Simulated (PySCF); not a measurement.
# C4H12Pd (-2): ligand-field states

Wanted: ligand-field states for C4H12Pd (-2).

Programs: PySCF 2.14.0, with routines of our own; each step states its level. All values are computed. Atoms count from 0.

## Step 1: The system as given

17 atoms, charge -2, states of the metal's open shell are computed; geometry from: model start, shaken.

## Step 2: Relaxing the molecule at PBE0-D3(BJ)/def2-SVP

The job: settings as JSON, then the geometry in Å.

```
{"job": {"xc": "PBE0", "basis": "def2-SVP", "d3": "d3bj", "grid": 1, "maxiter": 45, "solvent": "water", "kind": "geom"}, "charge": -2, "metal": "Pd", "open_shell": "d8"}
Pd     0.000020     0.004480    -0.004110
C      2.186640    -0.006820    -0.014870
H      2.577120     1.053770    -0.007380
H      2.566910    -0.509480     0.900530
H      2.577800    -0.530790    -0.895620
C     -2.189570    -0.020160    -0.006860
H     -2.604740    -1.053010    -0.027630
H     -2.579750     0.497820     0.899250
H     -2.573870     0.514030    -0.932930
C     -0.008080     2.199270     0.001700
H     -0.022950     2.569060     1.018980
H      0.883040     2.592140    -0.528940
H     -0.895660     2.589490    -0.525590
C     -0.001680    -2.198340     0.000960
H     -0.018380    -2.575080    -1.013280
H      0.871970    -2.563330     0.518620
H     -0.904800    -2.546220     0.528260
```

Launch:

```
OMP_NUM_THREADS=1 python lf_run.py task.json out
```

The driver reads the jobs from task.json and runs them one after another.

Log:

```text
step   0  E = -287.32916215  max force = 0.036142
step   1  E = -287.33641662  max force = 0.012924
step   2  E = -287.33567532  max force = 0.010944
step   3  E = -287.33808431  max force = 0.004143
step   4  E = -287.33871663  max force = 0.001096
step   5  E = -287.33878223  max force = 0.000765
step   6  E = -287.33883526  max force = 0.000895
step   7  E = -287.33873847  max force = 0.002495
step   8  E = -287.33892451  max force = 0.001079
step   9  E = -287.33900247  max force = 0.000826
step  10  E = -287.33900560  max force = 0.000992
step  11  E = -287.33901196  max force = 0.000683
step  12  E = -287.33902425  max force = 0.000179
optimisation converged
```

Wall time 5.3 min (1 thread of Arm Neoverse V1, shared host); peak memory 1.5 GiB.

Step by step: (the energy doesn't fall at every step)

| step | energy from step 0 (eV) | largest force component (eV/Å) |
| --- | --- | --- |
| 0 | 0.0000 | 1.8585 |
| 1 | -0.1974 | 0.6646 |
| 2 | -0.1772 | 0.5628 |
| 3 | -0.2428 | 0.2130 |
| 4 | -0.2600 | 0.0564 |
| 5 | -0.2618 | 0.0393 |
| 6 | -0.2632 | 0.0460 |
| 7 | -0.2606 | 0.1283 |
| 8 | -0.2656 | 0.0555 |
| 9 | -0.2678 | 0.0425 |
| 10 | -0.2679 | 0.0510 |
| 11 | -0.2680 | 0.0351 |
| 12 | -0.2684 | 0.0092 |

Distances of close pairs at the start and the end, largest changes first:

| bond | before (Å) | after (Å) | change (Å) |
| --- | --- | --- | --- |
| Pd0–C13 | 2.203 | 2.120 | -0.083 |
| Pd0–C9 | 2.195 | 2.120 | -0.075 |
| Pd0–C5 | 2.190 | 2.119 | -0.070 |
| Pd0–C1 | 2.187 | 2.119 | -0.068 |
| C13–H15 | 1.079 | 1.112 | +0.033 |
| C13–H14 | 1.082 | 1.114 | +0.032 |
| C9–H10 | 1.083 | 1.114 | +0.032 |
| C5–H8 | 1.136 | 1.113 | -0.023 |

Final coordinates:

```
Pd   -0.00759    0.00101   -0.00572
C     2.10158    0.19032    0.07409
H     2.49920    1.22782    0.03925
H     2.53342   -0.26590    0.99274
H     2.60209   -0.34984   -0.76070
C    -2.11688   -0.18858   -0.08416
H    -2.51415   -1.22658   -0.06167
H    -2.61441    0.33982    0.76000
H    -2.55274    0.28070   -0.99423
C    -0.23510    2.10709   -0.08105
H    -0.16992    2.54701    0.94069
H     0.55143    2.63774   -0.66067
H    -1.20749    2.46456   -0.48405
C     0.21913   -2.10511    0.06922
H     0.14536   -2.54419   -0.95222
H     1.19395   -2.46469    0.46470
H    -0.56387   -2.63435    0.65488
```

| at the end point | value |
| --- | --- |
| point group (found at 0.08 Å tolerance) | Ci |
| rotational constants (GHz, main isotopes) | 3.282, 3.161, 1.677 |

## Step 3: Ligand-field states: state-averaged CASSCF in water

The job: settings as JSON, then the geometry in Å.

```
{"job": {"kind": "lf", "basis": {"metal": "x2c-TZVPall", "ligand": "x2c-SVPall"}, "nevpt": true, "solvent": "water"}, "charge": -2, "metal": "Pd", "open_shell": "d8"}
Pd     0.000000     0.000000     0.000000
C      2.119101    -0.020282     0.000000
H      2.615913     0.974065    -0.012166
H      2.538586    -0.554986     0.881218
H      2.531416    -0.570939    -0.875201
C     -2.119101     0.020282    -0.000000
H     -2.615913    -0.974065     0.012166
H     -2.531416     0.570939     0.875201
H     -2.538586     0.554986    -0.881218
C     -0.020286     2.119544     0.000000
H      0.130076     2.514039     1.031209
H      0.790950     2.590459    -0.596909
H     -0.967756     2.585206    -0.348291
C      0.020286    -2.119544    -0.000000
H     -0.130076    -2.514039    -1.031209
H      0.967756    -2.585206     0.348291
H     -0.790950    -2.590459     0.596909
```

Method: state-averaged CASSCF of the metal d shell, SC-NEVPT2 on the averaged canonical orbitals, state-interaction spin-orbit coupling.

Log:

```text
basis functions 179, electrons 84, active (8e, 5o)
stage 1: DIIS on the effective Fock matrix, level shift 0.30
cycle   1  E = -5190.2341789312  dE = -5.190e+03  max|g| = 3.888e+00
cycle   2  E = -5195.3742681964  dE = -5.140e+00  max|g| = 2.539e+00
cycle   3  E = -5193.3548730219  dE =  2.019e+00  max|g| = 3.232e+00
cycle   4  E = -5200.2616075277  dE = -6.907e+00  max|g| = 5.297e-01
cycle   5  E = -5200.8088872563  dE = -5.473e-01  max|g| = 1.202e-01
cycle   6  E = -5200.9065208925  dE = -9.763e-02  max|g| = 1.384e-01
cycle   7  E = -5200.9569407627  dE = -5.042e-02  max|g| = 8.630e-02
cycle   8  E = -5200.9805471312  dE = -2.361e-02  max|g| = 4.071e-02
cycle   9  E = -5200.9870377825  dE = -6.491e-03  max|g| = 1.287e-02
cycle  10  E = -5200.9878641590  dE = -8.264e-04  max|g| = 5.655e-03
cycle  11  E = -5200.9880915679  dE = -2.274e-04  max|g| = 2.913e-03
cycle  12  E = -5200.9881197440  dE = -2.818e-05  max|g| = 2.571e-03
cycle  13  E = -5200.9881494573  dE = -2.971e-05  max|g| = 1.209e-03
cycle  14  E = -5200.9881552954  dE = -5.838e-06  max|g| = 8.241e-04
cycle  15  E = -5200.9881565348  dE = -1.239e-06  max|g| = 5.587e-04
cycle  16  E = -5200.9881572555  dE = -7.207e-07  max|g| = 4.664e-04
cycle  17  E = -5200.9881580297  dE = -7.742e-07  max|g| = 3.460e-04
cycle  18  E = -5200.9881584699  dE = -4.401e-07  max|g| = 2.426e-04
cycle  19  E = -5200.9881586923  dE = -2.224e-07  max|g| = 1.794e-04
cycle  20  E = -5200.9881588027  dE = -1.105e-07  max|g| = 1.336e-04
cycle  21  E = -5200.9881588592  dE = -5.648e-08  max|g| = 1.245e-04
cycle  22  E = -5200.9881588952  dE = -3.598e-08  max|g| = 9.940e-05
cycle  23  E = -5200.9881589141  dE = -1.894e-08  max|g| = 7.411e-05
cycle  24  E = -5200.9881589281  dE = -1.398e-08  max|g| = 5.265e-05
cycle  25  E = -5200.9881589322  dE = -4.063e-09  max|g| = 4.609e-05
cycle  26  E = -5200.9881589350  dE = -2.838e-09  max|g| = 3.701e-05
cycle  27  E = -5200.9881589371  dE = -2.115e-09  max|g| = 2.693e-05
cycle  28  E = -5200.9881589384  dE = -1.274e-09  max|g| = 1.800e-05
cycle  29  E = -5200.9881589389  dE = -4.839e-10  max|g| = 1.332e-05
cycle  30  E = -5200.9881589391  dE = -1.955e-10  max|g| = 1.158e-05
cycle  31  E = -5200.9881589392  dE = -1.264e-10  max|g| = 1.026e-05
cycle  32  E = -5200.9881589393  dE = -1.428e-10  max|g| = 8.315e-06
converged average energy = -5200.9881589393

 mult deg   label        CASSCF/cm-1   NEVPT2/cm-1
   1   1   1Ag                 0.0           0.0
   3   1   3Ag             24408.9       40457.6
   3   1   3Ag             25143.9       42331.7
   3   1   3Ag             25272.2       42497.2
   3   1   3Ag             27592.9       43755.9
   1   1   1Ag             32950.6       47160.6
   1   1   1Ag             32746.9       47768.3
   1   1   1Ag             33834.2       49202.6
   1   1   1Ag             33929.8       49353.2
   3   1   3Ag             61195.1       87242.9
   3   1   3Ag             61662.1       87889.0
   3   1   3Ag             61893.1       88176.2
   3   1   3Ag             67555.3       92837.4
   1   1   1Ag             70676.9       95402.9
   3   1   3Ag             74011.6       97674.7
   3   1   3Ag             74054.6       97748.2
   1   1   1Ag             73502.1       98301.4
   1   1   1Ag             75707.3      100192.6
   1   1   1Ag             75919.7      100462.3
   1   1   1Ag             79522.0      103602.6
   1   1   1Ag             81102.0      104623.9
   1   1   1Ag             81256.5      104972.1
   1   1   1Ag             81347.0      104973.0
   1   1   1Ag             80963.9      104985.6
   1   1   1Ag            101089.3      120860.2

spin-orbit levels / cm-1
      0.00  x1  1Ag 1.00
  39735.51  x1  3Ag 0.82 3Ag 0.09 3Ag 0.09
  39885.66  x1  3Ag 0.82 3Ag 0.13 3Ag 0.04
  39888.44  x1  3Ag 0.82 3Ag 0.12 3Ag 0.04
  41242.76  x1  3Ag 0.46 3Ag 0.40 3Ag 0.14
  41473.67  x1  3Ag 0.55 3Ag 0.42
  42333.16  x1  3Ag 0.62 3Ag 0.20 3Ag 0.14
  42505.10  x1  3Ag 0.61 3Ag 0.23 3Ag 0.12
  42766.60  x1  3Ag 0.49 3Ag 0.36 1Ag 0.08
  44082.00  x1  3Ag 0.45 3Ag 0.36 3Ag 0.18
  44228.72  x1  3Ag 0.73 3Ag 0.24
  44251.07  x1  3Ag 0.76 3Ag 0.21
  44278.71  x1  3Ag 0.85 3Ag 0.09 3Ag 0.06
  47663.72  x1  1Ag 0.84 1Ag 0.08 3Ag 0.06
  48123.98  x1  1Ag 0.88 1Ag 0.06 3Ag 0.05
  49560.30  x1  1Ag 0.96
  49700.37  x1  1Ag 0.96
  85958.89  x1  3Ag 0.61 3Ag 0.22 3Ag 0.16
  86214.87  x1  3Ag 0.60 3Ag 0.37
  86325.21  x1  3Ag 0.63 3Ag 0.33
  87117.22  x1  3Ag 0.54 3Ag 0.36 3Ag 0.06
  87682.36  x1  3Ag 0.47 3Ag 0.47 3Ag 0.06
  88401.63  x1  3Ag 0.51 3Ag 0.38 3Ag 0.09
  88871.53  x1  3Ag 0.52 3Ag 0.34 3Ag 0.10
  89041.33  x1  3Ag 0.59 3Ag 0.28 3Ag 0.09
  89908.50  x1  3Ag 0.36 3Ag 0.34 3Ag 0.29
  92860.97  x1  3Ag 0.91 3Ag 0.03
  92861.27  x1  3Ag 0.91 3Ag 0.03
  93032.14  x1  3Ag 0.90
  94148.18  x1  1Ag 0.64 3Ag 0.17 3Ag 0.17
```

Run time: 21 s. Hardware: 1 thread of Arm Neoverse V1, shared host; peak memory 0.72 GiB.

Warnings kept with the result: an active orbital is not mainly the metal shell.

An active orbital is only 65 % metal, under the run's own bar for a metal shell, so levels, ζ, ground spin and magnetism of this run may not be those of the metal's shell and are not read here.

## Step 4: Ligand-field states: state-averaged CASSCF (basis x2c-TZVPall) in water

Settings changed since step 3:

```diff
@@ -1,2 +1,2 @@
-{"job": {"kind": "lf", "basis": {"metal": "x2c-TZVPall", "ligand": "x2c-SVPall"}, "nevpt": true, "solvent": "water"}, "charge": -2, "metal": "Pd", "open_shell": "d8"}
+{"job": {"kind": "lf", "basis": "x2c-TZVPall", "nevpt": true, "solvent": "water"}, "charge": -2, "metal": "Pd", "open_shell": "d8"}
 Pd     0.000000     0.000000     0.000000
```

Level: state-averaged CASSCF of the metal d shell, SC-NEVPT2 on the averaged canonical orbitals, state-interaction spin-orbit coupling.

Log:

```text
basis functions 259, electrons 84, active (8e, 5o)
stage 1: DIIS on the effective Fock matrix, level shift 0.30
cycle   1  E = -5189.5355751088  dE = -5.190e+03  max|g| = 3.612e+00
cycle   2  E = -5195.0163748694  dE = -5.481e+00  max|g| = 2.512e+00
cycle   3  E = -5193.6121635968  dE =  1.404e+00  max|g| = 2.602e+00
cycle   4  E = -5200.5569233854  dE = -6.945e+00  max|g| = 3.598e-01
cycle   5  E = -5200.9804094646  dE = -4.235e-01  max|g| = 1.295e-01
cycle   6  E = -5201.0778270339  dE = -9.742e-02  max|g| = 1.558e-01
cycle   7  E = -5201.1363991011  dE = -5.857e-02  max|g| = 1.037e-01
cycle   8  E = -5201.1648753636  dE = -2.848e-02  max|g| = 5.534e-02
cycle   9  E = -5201.1726645826  dE = -7.789e-03  max|g| = 2.036e-02
cycle  10  E = -5201.1739802848  dE = -1.316e-03  max|g| = 6.195e-03
cycle  11  E = -5201.1741594523  dE = -1.792e-04  max|g| = 3.908e-03
cycle  12  E = -5201.1741924812  dE = -3.303e-05  max|g| = 2.541e-03
cycle  13  E = -5201.1742079785  dE = -1.550e-05  max|g| = 1.656e-03
cycle  14  E = -5201.1742141985  dE = -6.220e-06  max|g| = 1.066e-03
cycle  15  E = -5201.1742159032  dE = -1.705e-06  max|g| = 6.827e-04
cycle  16  E = -5201.1742166519  dE = -7.487e-07  max|g| = 4.354e-04
cycle  17  E = -5201.1742169322  dE = -2.803e-07  max|g| = 2.790e-04
cycle  18  E = -5201.1742170399  dE = -1.077e-07  max|g| = 1.810e-04
cycle  19  E = -5201.1742170738  dE = -3.384e-08  max|g| = 1.177e-04
cycle  20  E = -5201.1742170900  dE = -1.621e-08  max|g| = 7.696e-05
cycle  21  E = -5201.1742170974  dE = -7.400e-09  max|g| = 5.094e-05
cycle  22  E = -5201.1742171008  dE = -3.386e-09  max|g| = 3.260e-05
cycle  23  E = -5201.1742171038  dE = -3.053e-09  max|g| = 2.255e-05
cycle  24  E = -5201.1742171053  dE = -1.517e-09  max|g| = 1.699e-05
cycle  25  E = -5201.1742171061  dE = -8.004e-10  max|g| = 1.305e-05
cycle  26  E = -5201.1742171066  dE = -4.411e-10  max|g| = 9.263e-06
converged average energy = -5201.1742171066

 mult deg   label        CASSCF/cm-1   NEVPT2/cm-1
   1   1   1Ag                 0.0           0.0
   3   1   3Ag             22316.5       38731.5
   3   1   3Ag             23161.7       40966.3
   3   1   3Ag             23294.7       41127.6
   3   1   3Ag             25776.0       42599.8
   1   1   1Ag             30669.4       45003.2
   1   1   1Ag             30942.7       46685.7
   1   1   1Ag             31742.7       47643.5
   1   1   1Ag             31848.0       47787.1
   3   1   3Ag             57572.4       83976.8
   3   1   3Ag             58189.8       84820.8
   3   1   3Ag             58417.4       85099.8
   3   1   3Ag             63912.8       89556.5
   1   1   1Ag             67041.6       92098.4
   3   1   3Ag             70180.6       94031.2
   3   1   3Ag             70250.4       94113.7
   1   1   1Ag             70290.8       95352.1
   1   1   1Ag             72324.8       97097.2
   1   1   1Ag             72545.9       97368.4
   1   1   1Ag             75894.4      100227.3
   1   1   1Ag             77118.2      100596.7
   1   1   1Ag             77220.2      101230.6
   1   1   1Ag             77378.0      101276.2
   1   1   1Ag             77451.9      101549.8
   1   1   1Ag             97433.5      117276.8

spin-orbit levels / cm-1
      0.00  x1  1Ag 1.00
  38066.16  x1  3Ag 0.84 3Ag 0.08 3Ag 0.08
  38213.53  x1  3Ag 0.85 3Ag 0.14
  38215.16  x1  3Ag 0.86 3Ag 0.13
  39899.99  x1  3Ag 0.47 3Ag 0.41 3Ag 0.12
  40117.52  x1  3Ag 0.53 3Ag 0.44
  40962.83  x1  3Ag 0.67 3Ag 0.17 3Ag 0.11
  41117.23  x1  3Ag 0.66 3Ag 0.17 3Ag 0.10
  41302.17  x1  3Ag 0.45 3Ag 0.36 1Ag 0.12
  42658.99  x1  3Ag 0.45 3Ag 0.38 3Ag 0.16
  43023.03  x1  3Ag 0.78 3Ag 0.19
  43041.11  x1  3Ag 0.80 3Ag 0.18
  43097.12  x1  3Ag 0.87 3Ag 0.07 3Ag 0.06
  45682.96  x1  1Ag 0.85 3Ag 0.09 3Ag 0.05
  46964.92  x1  1Ag 0.97
  48004.72  x1  1Ag 0.96
  48138.03  x1  1Ag 0.96
  82740.89  x1  3Ag 0.64 3Ag 0.20 3Ag 0.15
  83010.49  x1  3Ag 0.63 3Ag 0.34
  83104.68  x1  3Ag 0.67 3Ag 0.30
  84041.72  x1  3Ag 0.55 3Ag 0.36 3Ag 0.07
  84634.60  x1  3Ag 0.50 3Ag 0.47 3Ag 0.03
  85335.23  x1  3Ag 0.52 3Ag 0.39 3Ag 0.06
  85719.62  x1  3Ag 0.55 3Ag 0.32 3Ag 0.08
  85889.70  x1  3Ag 0.62 3Ag 0.28 3Ag 0.06
  86756.51  x1  3Ag 0.37 3Ag 0.33 3Ag 0.29
  89590.18  x1  3Ag 0.90 3Ag 0.04
  89592.50  x1  3Ag 0.89 3Ag 0.05
  89767.67  x1  3Ag 0.89 3Ag 0.03
  90702.26  x1  1Ag 0.61 3Ag 0.19 3Ag 0.18
```

Wall time 36 s (1 thread of Arm Neoverse V1, shared host); peak memory 0.93 GiB.

Warnings kept with the result: an active orbital is not mainly the metal shell.

An active orbital is only 61 % metal, under the run's own bar for a metal shell, so levels, ζ, ground spin and magnetism of this run may not be those of the metal's shell and are not read here.

## Step 5: Ligand-field states: state-averaged CASSCF (avg hs) in water

Settings changed since step 4:

```diff
@@ -1,2 +1,2 @@
-{"job": {"kind": "lf", "basis": "x2c-TZVPall", "nevpt": true, "solvent": "water"}, "charge": -2, "metal": "Pd", "open_shell": "d8"}
+{"job": {"kind": "lf", "basis": {"metal": "x2c-TZVPall", "ligand": "x2c-SVPall"}, "nevpt": true, "solvent": "water", "avg": "hs"}, "charge": -2, "metal": "Pd", "open_shell": "d8"}
 Pd     0.000000     0.000000     0.000000
```

Method: state-averaged CASSCF of the metal d shell, SC-NEVPT2 on the averaged canonical orbitals, state-interaction spin-orbit coupling.

Log:

```text
basis functions 179, electrons 84, active (8e, 5o)
stage 1: DIIS on the effective Fock matrix, level shift 0.30
cycle   1  E = -5190.2412304514  dE = -5.190e+03  max|g| = 3.888e+00
cycle   2  E = -5195.4057597596  dE = -5.165e+00  max|g| = 2.538e+00
cycle   3  E = -5193.3834536145  dE =  2.022e+00  max|g| = 3.224e+00
cycle   4  E = -5200.2517057765  dE = -6.868e+00  max|g| = 5.356e-01
cycle   5  E = -5200.8114632265  dE = -5.598e-01  max|g| = 1.120e-01
cycle   6  E = -5200.9207713768  dE = -1.093e-01  max|g| = 1.367e-01
cycle   7  E = -5200.9714737905  dE = -5.070e-02  max|g| = 7.350e-02
cycle   8  E = -5200.9962690243  dE = -2.480e-02  max|g| = 4.795e-02
cycle   9  E = -5201.0047698615  dE = -8.501e-03  max|g| = 1.553e-02
cycle  10  E = -5201.0062989244  dE = -1.529e-03  max|g| = 7.332e-03
cycle  11  E = -5201.0064005015  dE = -1.016e-04  max|g| = 3.576e-03
cycle  12  E = -5201.0064616545  dE = -6.115e-05  max|g| = 1.984e-03
cycle  13  E = -5201.0064745629  dE = -1.291e-05  max|g| = 1.266e-03
cycle  14  E = -5201.0064783771  dE = -3.814e-06  max|g| = 8.577e-04
cycle  15  E = -5201.0064801333  dE = -1.756e-06  max|g| = 5.890e-04
cycle  16  E = -5201.0064806343  dE = -5.010e-07  max|g| = 4.038e-04
cycle  17  E = -5201.0064810430  dE = -4.087e-07  max|g| = 2.748e-04
cycle  18  E = -5201.0064812753  dE = -2.323e-07  max|g| = 1.816e-04
cycle  19  E = -5201.0064813933  dE = -1.180e-07  max|g| = 1.464e-04
cycle  20  E = -5201.0064814239  dE = -3.067e-08  max|g| = 1.167e-04
cycle  21  E = -5201.0064814523  dE = -2.841e-08  max|g| = 9.106e-05
cycle  22  E = -5201.0064814729  dE = -2.053e-08  max|g| = 7.133e-05
cycle  23  E = -5201.0064814866  dE = -1.370e-08  max|g| = 4.879e-05
cycle  24  E = -5201.0064814931  dE = -6.519e-09  max|g| = 3.366e-05
cycle  25  E = -5201.0064814958  dE = -2.730e-09  max|g| = 2.099e-05
cycle  26  E = -5201.0064814974  dE = -1.534e-09  max|g| = 1.530e-05
cycle  27  E = -5201.0064814985  dE = -1.130e-09  max|g| = 1.236e-05
cycle  28  E = -5201.0064814990  dE = -4.984e-10  max|g| = 8.422e-06
converged average energy = -5201.0064814990

 mult deg   label        CASSCF/cm-1   NEVPT2/cm-1
   1   1   1Ag                 0.0           0.0
   3   1   3Ag             24302.4       40032.3
   3   1   3Ag             25085.6       41824.1
   3   1   3Ag             25214.9       41988.1
   3   1   3Ag             27614.1       43284.6
   1   1   1Ag             32994.0       47098.2
   1   1   1Ag             32833.1       47105.0
   1   1   1Ag             33924.2       48771.8
   1   1   1Ag             34021.5       48917.3
   3   1   3Ag             61006.1       86555.1
   3   1   3Ag             61466.1       87161.2
   3   1   3Ag             61698.1       87443.9
   3   1   3Ag             67371.4       92098.4
   1   1   1Ag             70595.9       94760.9
   3   1   3Ag             73908.5       97011.9
   3   1   3Ag             73949.8       97081.7
   1   1   1Ag             73385.0       97586.8
   1   1   1Ag             75583.6       99474.8
   1   1   1Ag             75796.9       99741.1
   1   1   1Ag             79382.8      102882.4
   1   1   1Ag             81035.1      104028.2
   1   1   1Ag             80847.3      104300.7
   1   1   1Ag             81274.3      104320.0
   1   1   1Ag             81179.8      104329.1
   1   1   1Ag            101120.1      120216.0

spin-orbit levels / cm-1
      0.00  x1  1Ag 1.00
  39291.08  x1  3Ag 0.81 3Ag 0.09 3Ag 0.09
  39441.98  x1  3Ag 0.81 3Ag 0.17
  39445.51  x1  3Ag 0.82 3Ag 0.16
  40736.75  x1  3Ag 0.46 3Ag 0.41 3Ag 0.13
  40965.69  x1  3Ag 0.54 3Ag 0.43
  41851.96  x1  3Ag 0.61 3Ag 0.20 3Ag 0.15
  42017.06  x1  3Ag 0.60 3Ag 0.22 3Ag 0.13
  42291.64  x1  3Ag 0.49 3Ag 0.38 1Ag 0.05
  43598.62  x1  3Ag 0.44 3Ag 0.36 3Ag 0.19
  43756.43  x1  3Ag 0.74 3Ag 0.23
  43777.08  x1  3Ag 0.76 3Ag 0.21
  43807.23  x1  3Ag 0.85 3Ag 0.09 3Ag 0.06
  47375.21  x1  1Ag 0.52 1Ag 0.45
  47661.82  x1  1Ag 0.48 1Ag 0.42 3Ag 0.05
  49130.90  x1  1Ag 0.96
  49266.32  x1  1Ag 0.96
  85251.89  x1  3Ag 0.61 3Ag 0.23 3Ag 0.16
  85508.64  x1  3Ag 0.59 3Ag 0.38
  85619.64  x1  3Ag 0.62 3Ag 0.33
  86388.22  x1  3Ag 0.54 3Ag 0.36 3Ag 0.06
  86956.59  x1  3Ag 0.47 3Ag 0.47 3Ag 0.06
  87676.67  x1  3Ag 0.51 3Ag 0.38 3Ag 0.09
  88164.89  x1  3Ag 0.51 3Ag 0.35 3Ag 0.10
  88330.05  x1  3Ag 0.59 3Ag 0.28 3Ag 0.09
  89203.21  x1  3Ag 0.36 3Ag 0.34 3Ag 0.29
  92126.63  x1  3Ag 0.91
  92126.98  x1  3Ag 0.91
  92299.79  x1  3Ag 0.90
  93490.76  x1  1Ag 0.64 3Ag 0.17 3Ag 0.17
```

Wall time 18 s (1 thread of Arm Neoverse V1, shared host); peak memory 0.65 GiB.

Warnings kept with the result: an active orbital is not mainly the metal shell.

An active orbital is only 66 % metal, under the run's own bar for a metal shell, so levels, ζ, ground spin and magnetism of this run may not be those of the metal's shell and are not read here.

## Step 6: Results

| quantity | value |
| --- | --- |
| point group | Ci |
| rotational constants (main isotopes) | 3.28, 3.16, 1.68 GHz |

In words: The optimisation took 12 steps and gained 0.268 eV; among the close pairs (by a distance rule), Pd0–C13 changed most, from 2.203 to 2.120 Å. Steps 3, 4, 5 are set aside: its active space failed the test for the metal's shell.
